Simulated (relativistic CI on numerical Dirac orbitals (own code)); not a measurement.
# Rn: one ion under different settings

Aim: see what numerical and physical settings do to the SCF, the total energy and the lowest levels of Rn.

Program: relativistic CI on numerical Dirac orbitals (own code) version 3. Level of theory: Dirac-Coulomb-Breit CI, KLI orbitals optimised for each configuration, model QED (radiative potential, 1s self-energy scaled to tabulated hydrogen-like ionisation energies), numerical settings as typed. These are calculated values, not measurements, unless marked.

**1. Starting point**

* ion: Rn (Rn I)
* nuclear charge: 86
* electrons: 86
* isotope: A = 222

**2. The usual input**

The run's settings:

```ini
atom Rn  Z=86  charge=0  electrons=86
nucleus A=222  rms_radius_fm=5.6915
hamiltonian dirac-coulomb  breit=on  qed=on  c_scale=1
orbitals kli  potential=per-configuration
slater_scale 1
correlation none
mixing on
grid step=0.0125 r_max=323.6
scf mixing=0.4 start=green max_iterations=150 tolerance=2e-08 node_fill=0.05
configurations
  [Xe] 4f14 5d10 6s2 6p6
  [Xe] 4f14 5d10 6s2 6p5 6d
  [Xe] 4f14 5d10 6s2 6p5 7s
  [Xe] 4f14 5d10 6s2 6p5 7p
  [Xe] 4f14 5d10 6s2 6p4 6d2
end
```

Run with:

```bash
> python run_levels.py task.json out
```

task.json lists these runs, among others, and the program works through them in turn.

Results of the run (chosen fields of its result record, rounded):

```text
status: converged
levels [i, E_cm, J2, conf, term, w_term, w_jj]:
  - [0, 0, 0, "6p6", "1S", 0.9859, 0.9859]
  - [1, 53224.845, 4, "6p5 7s", "3P*", 0.986, 0.986]
  - [2, 55126.234, 2, "6p5 7s", "1P*", 0.6184, 0.9799]
  - [3, 62591.53, 2, "6p5 7p", "3S", 0.6226, 0.7609]
  - [4, 63257.787, 4, "6p5 7p", "3D", 0.4972, 0.9794]
  - [5, 64215.523, 6, "6p5 7p", "3D", 0.9987, 0.9987]
  - [6, 64685.467, 2, "6p5 7p", "1P", 0.6445, 0.7626]
  - [7, 65040.116, 4, "6p5 7p", "3P", 0.7398, 0.9804]
  - [8, 65877.232, 0, "6p5 6d", "3P*", 0.989, 0.989]
  - [9, 66098.041, 0, "6p5 7p", "1S", 0.6439, 0.9965]
  - [10, 66842.67, 2, "6p5 6d", "3P*", 0.8304, 0.75]
  - [11, 67289.332, 8, "6p5 6d", "3F*", 1, 1]
  - [12, 67891.583, 4, "6p5 6d", "3P*", 0.5294, 0.8823]
  - [13, 68209.405, 6, "6p5 6d", "3F*", 0.5592, 0.9991]
  - "... 16 more rows left out ..."
total_energy [Ha]: -23552.070101
n_levels_all: 138
overlap: 1.38654e-11
scf_iterations: [12, 15, 13, 12, 12]
orbital_energies [Ha]: {"1s": -3611.04, "2s": -656.838, "2p1/2": -632.106, "2p3/2": -531.288, "3s": -161.135, "3p1/2": -149.874, "3p3/2": -127.074, "3d3/2": -108.737, "3d5/2": -103.965, "4s": -38.6036, "4p1/2": -33.6243, "4p3/2": -27.8978, "4d3/2": -19.8273, "4d5/2": -18.7594, "4f5/2": -8.22701, "4f7/2": -7.96919, "5s": -7.4484, "5p1/2": -5.64956, "5p3/2": -4.46451, "5d3/2": -1.8894, "5d5/2": -1.7304, "6s": -0.918826, "6p1/2": -0.506211, "6p3/2": -0.37918}
configurations [conf, odd, states, E_av_Ha, breit_Ha, qed_Ha]:
  - ["6p6", 0, 1, -23601.82517, 29.37, 20.39]
  - ["6p5 6d", 1, 60, -23601.47726, 29.37, 20.39]
  - ["6p5 7s", 1, 12, -23601.54261, 29.37, 20.39]
  - ["6p5 7p", 0, 36, -23601.49576, 29.37, 20.39]
  - ["6p4 6d2", 0, 675, -23601.0269, 29.37, 20.39]
scf_steps of the first configuration [iteration, E_Ha, residual, outer_eigenvalue_Ha]:
  - [1, -23585.84486, 1.84, -0.515]
  - [2, -23600.20273, 0.729, -0.3185]
  - [3, -23601.55936, 0.326, -0.3434]
  - [4, -23601.82205, 0.0414, -0.3879]
  - [5, -23601.82204, 0.0138, -0.3755]
  - [6, -23601.82652, 0.0141, -0.3822]
  - [7, -23601.82514, 0.000147, -0.3791]
  - [8, -23601.82517, 6.25e-06, -0.3792]
  - [9, -23601.82517, 1.42e-05, -0.3792]
  - [10, -23601.82517, 3.23e-07, -0.3792]
  - [11, -23601.82517, 2.38e-08, -0.3792]
  - [12, -23601.82517, 4.06e-09, -0.3792]
```

Wall time 0.7 s (1 thread, shared host).

**3. Iteration limit 30, potential mixing 0.05**

The settings differ from step 2 so:

```diff
@@ -8,3 +8,3 @@
 grid step=0.0125 r_max=323.6
-scf mixing=0.4 start=green max_iterations=150 tolerance=2e-08 node_fill=0.05
+scf mixing=0.05 start=green max_iterations=30 tolerance=2e-08 node_fill=0.05
 configurations
```

From the record:

```text
status: converged
levels [i, E_cm, J2, conf, term, w_term]:
  - [0, 0, 0, "6p6", "1S", 0.9859]
  - [1, 53224.843, 4, "6p5 7s", "3P*", 0.986]
  - [2, 55126.232, 2, "6p5 7s", "1P*", 0.6184]
  - [3, 62591.528, 2, "6p5 7p", "3S", 0.6226]
  - [4, 63257.785, 4, "6p5 7p", "3D", 0.4972]
  - [5, 64215.521, 6, "6p5 7p", "3D", 0.9987]
  - [6, 64685.465, 2, "6p5 7p", "1P", 0.6445]
  - [7, 65040.113, 4, "6p5 7p", "3P", 0.7398]
  - "... 22 more rows left out ..."
total_energy [Ha]: -23552.070101
n_levels_all: 138
overlap: 1.38662e-11
scf_iterations: [16, 27, 22, 20, 19]
orbital_energies [Ha]: {"1s": -3611.04, "2s": -656.838, "2p1/2": -632.106, "2p3/2": -531.288, "3s": -161.135, "3p1/2": -149.874, "3p3/2": -127.074, "3d3/2": -108.737, "3d5/2": -103.965, "4s": -38.6036, "4p1/2": -33.6243, "4p3/2": -27.8978, "4d3/2": -19.8273, "4d5/2": -18.7594, "4f5/2": -8.22701, "4f7/2": -7.96919, "5s": -7.4484, "5p1/2": -5.64956, "5p3/2": -4.46451, "5d3/2": -1.8894, "5d5/2": -1.7304, "6s": -0.918826, "6p1/2": -0.506211, "6p3/2": -0.37918}
configurations [conf, odd, states, E_av_Ha, breit_Ha, qed_Ha]:
  - ["6p6", 0, 1, -23601.82517, 29.37, 20.39]
  - ["6p5 6d", 1, 60, -23601.47726, 29.37, 20.39]
  - ["6p5 7s", 1, 12, -23601.54261, 29.37, 20.39]
  - ["6p5 7p", 0, 36, -23601.49576, 29.37, 20.39]
  - ["6p4 6d2", 0, 675, -23601.0269, 29.37, 20.39]
scf_steps of the first configuration [iteration, E_Ha, residual, outer_eigenvalue_Ha]:
  - [1, -23585.84486, 1.84, -0.515]
  - [2, -23588.54401, 1.66, -0.4849]
  - [3, -23601.03023, 0.502, -0.2884]
  - [4, -23600.35472, 0.679, -0.2463]
  - [5, -23601.76551, 0.196, -0.441]
  - [6, -23601.79015, 0.15, -0.4328]
  - [7, -23601.82658, 0.0313, -0.388]
  - [8, -23601.82587, 0.017, -0.3851]
  - [9, -23601.82566, 0.0042, -0.3802]
  - [10, -23601.82527, 0.000873, -0.3793]
  - [11, -23601.82516, 8.98e-05, -0.3792]
  - [12, -23601.82517, 9.73e-05, -0.3792]
  - [13, -23601.82517, 1.1e-05, -0.3792]
  - [14, -23601.82517, 2.66e-06, -0.3792]
  - [15, -23601.82517, 9.24e-07, -0.3792]
  - [16, -23601.82517, 1.72e-08, -0.3792]
```

Wall time 0.92 s (1 thread, shared host).

**4. Slater scale 0.6, nuclear radius 5.1223, QED terms off**

The run's settings:

```ini
atom Rn  Z=86  charge=0  electrons=86
nucleus A=222  rms_radius_fm=5.1223
hamiltonian dirac-coulomb  breit=on  qed=off  c_scale=1
orbitals kli  potential=per-configuration
slater_scale 0.6
correlation none
mixing on
grid step=0.0125 r_max=323.6
scf mixing=0.4 start=green max_iterations=150 tolerance=2e-08 node_fill=0.05
configurations
  [Xe] 4f14 5d10 6s2 6p6
  [Xe] 4f14 5d10 6s2 6p5 6d
  [Xe] 4f14 5d10 6s2 6p5 7s
  [Xe] 4f14 5d10 6s2 6p5 7p
  [Xe] 4f14 5d10 6s2 6p4 6d2
end
```

From the record:

```text
status: converged
levels [i, E_cm, J2, conf, term, w_term]:
  - [0, 0, 0, "6p6", "1S", 0.994]
  - [1, 51837.091, 4, "6p5 7s", "3P*", 0.9949]
  - [2, 52993.017, 2, "6p5 7s", "1P*", 0.6428]
  - [3, 61421.899, 2, "6p5 7p", "3S", 0.5598]
  - [4, 61744.565, 4, "6p5 7p", "3D", 0.4993]
  - [5, 62683.177, 6, "6p5 7p", "3D", 0.9995]
  - [6, 62895.441, 2, "6p5 7p", "1P", 0.6549]
  - [7, 63186.273, 4, "6p5 7p", "3P", 0.7246]
  - "... 22 more rows left out ..."
total_energy [Ha]: -23573.847867
n_levels_all: 138
overlap: 1.38634e-11
scf_iterations: [12, 15, 13, 12, 12]
orbital_energies [Ha]: {"1s": -3611.59, "2s": -656.926, "2p1/2": -632.109, "2p3/2": -531.285, "3s": -161.156, "3p1/2": -149.875, "3p3/2": -127.073, "3d3/2": -108.736, "3d5/2": -103.964, "4s": -38.6088, "4p1/2": -33.6245, "4p3/2": -27.8975, "4d3/2": -19.827, "4d5/2": -18.7591, "4f5/2": -8.22679, "4f7/2": -7.96898, "5s": -7.44957, "5p1/2": -5.64956, "5p3/2": -4.4644, "5d3/2": -1.88932, "5d5/2": -1.73033, "6s": -0.918995, "6p1/2": -0.506199, "6p3/2": -0.379159}
configurations [conf, odd, states, E_av_Ha, breit_Ha, qed_Ha]:
  - ["6p6", 0, 1, -23603.22217, 29.38, 0]
  - ["6p5 6d", 1, 60, -23602.87428, 29.38, 0]
  - ["6p5 7s", 1, 12, -23602.93964, 29.38, 0]
  - ["6p5 7p", 0, 36, -23602.89278, 29.38, 0]
  - ["6p4 6d2", 0, 675, -23602.42393, 29.38, 0]
scf_steps of the first configuration [iteration, E_Ha, residual, outer_eigenvalue_Ha]:
  - [1, -23587.23831, 1.84, -0.515]
  - [2, -23601.59923, 0.729, -0.3185]
  - [3, -23602.95627, 0.326, -0.3434]
  - [4, -23603.21905, 0.0414, -0.3879]
  - [5, -23603.21904, 0.0138, -0.3755]
  - [6, -23603.22352, 0.0141, -0.3821]
  - [7, -23603.22214, 0.000148, -0.3791]
  - [8, -23603.22217, 6.24e-06, -0.3791]
  - [9, -23603.22217, 1.42e-05, -0.3792]
  - [10, -23603.22217, 3.23e-07, -0.3792]
  - [11, -23603.22217, 2.37e-08, -0.3792]
  - [12, -23603.22217, 4.06e-09, -0.3792]
```

Run time: 0.67 s. Hardware: 1 thread, shared host.

The changed nuclear radius is not that of the isotope named.

**5. Slater scale 0.6**

The settings differ from step 4 so:

```diff
@@ -1,4 +1,4 @@
 atom Rn  Z=86  charge=0  electrons=86
-nucleus A=222  rms_radius_fm=5.1223
-hamiltonian dirac-coulomb  breit=on  qed=off  c_scale=1
+nucleus A=222  rms_radius_fm=5.6915
+hamiltonian dirac-coulomb  breit=on  qed=on  c_scale=1
 orbitals kli  potential=per-configuration
```

From the record:

```text
status: converged
levels [i, E_cm, J2, conf, term, w_term]:
  - [0, 0, 0, "6p6", "1S", 0.994]
  - [1, 51902.64, 4, "6p5 7s", "3P*", 0.9949]
  - [2, 53057.88, 2, "6p5 7s", "1P*", 0.6428]
  - [3, 61449.47, 2, "6p5 7p", "3S", 0.5598]
  - [4, 61772.094, 4, "6p5 7p", "3D", 0.4993]
  - [5, 62710.95, 6, "6p5 7p", "3D", 0.9995]
  - [6, 62923.175, 2, "6p5 7p", "1P", 0.6549]
  - [7, 63214.039, 4, "6p5 7p", "3P", 0.7246]
  - "... 22 more rows left out ..."
total_energy [Ha]: -23552.062145
n_levels_all: 138
overlap: 1.38654e-11
scf_iterations: [12, 15, 13, 12, 12]
orbital_energies [Ha]: {"1s": -3611.04, "2s": -656.838, "2p1/2": -632.106, "2p3/2": -531.288, "3s": -161.135, "3p1/2": -149.874, "3p3/2": -127.074, "3d3/2": -108.737, "3d5/2": -103.965, "4s": -38.6036, "4p1/2": -33.6243, "4p3/2": -27.8978, "4d3/2": -19.8273, "4d5/2": -18.7594, "4f5/2": -8.22701, "4f7/2": -7.96919, "5s": -7.4484, "5p1/2": -5.64956, "5p3/2": -4.46451, "5d3/2": -1.8894, "5d5/2": -1.7304, "6s": -0.918826, "6p1/2": -0.506211, "6p3/2": -0.37918}
configurations [conf, odd, states, E_av_Ha, breit_Ha, qed_Ha]:
  - ["6p6", 0, 1, -23601.82517, 29.37, 20.39]
  - ["6p5 6d", 1, 60, -23601.47726, 29.37, 20.39]
  - ["6p5 7s", 1, 12, -23601.54261, 29.37, 20.39]
  - ["6p5 7p", 0, 36, -23601.49576, 29.37, 20.39]
  - ["6p4 6d2", 0, 675, -23601.0269, 29.37, 20.39]
scf_steps of the first configuration [iteration, E_Ha, residual, outer_eigenvalue_Ha]:
  - [1, -23585.84486, 1.84, -0.515]
  - [2, -23600.20273, 0.729, -0.3185]
  - [3, -23601.55936, 0.326, -0.3434]
  - [4, -23601.82205, 0.0414, -0.3879]
  - [5, -23601.82204, 0.0138, -0.3755]
  - [6, -23601.82652, 0.0141, -0.3822]
  - [7, -23601.82514, 0.000147, -0.3791]
  - [8, -23601.82517, 6.25e-06, -0.3792]
  - [9, -23601.82517, 1.42e-05, -0.3792]
  - [10, -23601.82517, 3.23e-07, -0.3792]
  - [11, -23601.82517, 2.38e-08, -0.3792]
  - [12, -23601.82517, 4.06e-09, -0.3792]
```

Wall time 0.7 s (1 thread, shared host).

(Part 1 of 2 ends here.)
